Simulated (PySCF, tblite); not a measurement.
# C₄H₈GeNPS: geometry, infrared bands and NMR shifts

Aim: predict the infrared bands and NMR shifts of C₄H₈GeNPS (`CSc1c[n]([GeH3])cp1`).

Computed with tblite 0.8.0 and PySCF 2.14.0, with density-fitted response routines of our own, on a single molecule in the gas phase. Atoms are numbered from 0 throughout.

### Step 1. The molecule as given

16 atoms, charge 0, multiplicity 1; geometry from: force field or distance geometry start.

Bonds of the start (Å): C0–S1 1.83, S1–C2 1.79, C2–C3 1.37, C3–N4 1.32, N4–Ge5 1.91, N4–C6 1.32, C6–P7 1.85, P7–C2 1.83, C0–H8 1.11, C0–H9 1.11, C0–H10 1.10, C3–H11 1.11, Ge5–H12 1.53, Ge5–H13 1.56, Ge5–H14 1.56, C6–H15 1.08.

### Step 2. Optimising the geometry with GFN2-xTB

Job settings and geometry (Å):

```
{"job": {"kind": "relax", "xc": "GFN2-xTB", "basis": "xTB"}, "charge": 0, "multiplicity": 1}
C      3.515200    -0.061300    -0.175500
S      2.288500    -0.278300    -1.517700
C      0.692600    -0.642000    -0.789100
C     -0.266000     0.280700    -0.454900
N     -1.393200    -0.151500     0.073600
Ge    -2.778800     1.063700     0.572700
C     -1.569600    -1.450800     0.226700
P     -0.023100    -2.278900    -0.371400
H      4.281300     0.690200    -0.474700
H      4.003000    -1.036500     0.015700
H      3.031400     0.343800     0.724800
H     -0.067400     1.359800    -0.604500
H     -4.106800     0.305500     0.495900
H     -2.741800     2.291900    -0.395700
H     -2.448500     1.537300     2.019500
H     -2.424300    -1.964600     0.643000
```

Launch:

```bash
$ OMP_NUM_THREADS=1 python probes_run.py task.json out
```

One launch serves the whole session: the jobs run in the order shown.

**Question.** This job is followed by: GFN2-xTB harmonic vibrations, gas phase; GIAO PBE0/pcSseg-1 NMR shielding, non-relativistic, gas phase. Predict these results of the whole session: strongest single infrared mode (GFN2-xTB); zero-point energy (GFN2-xTB); 13C shifts against TMS (PBE0/pcSseg-1); 1H shifts against TMS (PBE0/pcSseg-1, means over atoms taken as alike); 33S shifts against CS2 (PBE0/pcSseg-1); 15N shifts against NH3 (PBE0/pcSseg-1); 73Ge shifts against GeMe4 (PBE0/pcSseg-1); 31P shifts against H3PO4 (PBE0/pcSseg-1); surface potential, least and greatest.

The runs gave:

| quantity | value |
| --- | --- |
| strongest single infrared mode (GFN2-xTB) | 2067 cm⁻¹, 378 km/mol |
| zero-point energy (GFN2-xTB) | 65.5 kcal/mol |
| 13C shifts against TMS (PBE0/pcSseg-1) | 162.2, 157.4, 130.2, 23.7 ppm |
| 1H shifts against TMS (PBE0/pcSseg-1, means over atoms taken as alike) | 7.97, 7.22, 5.02, 2.57 ppm |
| 33S shifts against CS2 (PBE0/pcSseg-1) | 2 ppm |
| 15N shifts against NH3 (PBE0/pcSseg-1) | 190.9 ppm |
| 73Ge shifts against GeMe4 (PBE0/pcSseg-1) | -140 ppm |
| 31P shifts against H3PO4 (PBE0/pcSseg-1) | 119.7 ppm |
| surface potential, least and greatest | -1.13 V and 1.62 V |

In words: Relaxing lowered the energy by 0.907 eV in 151 steps; the close pair that moved most is C6–P7, from 1.853 to 1.711 Å. No mode is imaginary among the 42: a minimum at this level. The strongest single mode, at 2067 cm⁻¹, moves mainly H12 and H14. Unscaled tight-binding wavenumbers are off by several per cent, some by more. Its intensities can rank the bands wrongly. NICS(1)zz of -27 ppm above the planar ring from C2 marks a diatropic (aromatic) ring current. By nearest atom (PBE0/pcSseg-1), the HOMO sits on S1 51 %; C2, C3 about 13 % each and the LUMO on P7 32 %; C6 26 %. Spin-orbit coupling is left out, which matters for shieldings and couplings at and beside the heavy atoms.

Cost: one of the runs behind this, the PBE0/pcSseg-1 NMR shielding run (16 atoms in its input), took 2.6 min (wall time) on one thread (processor not recorded).
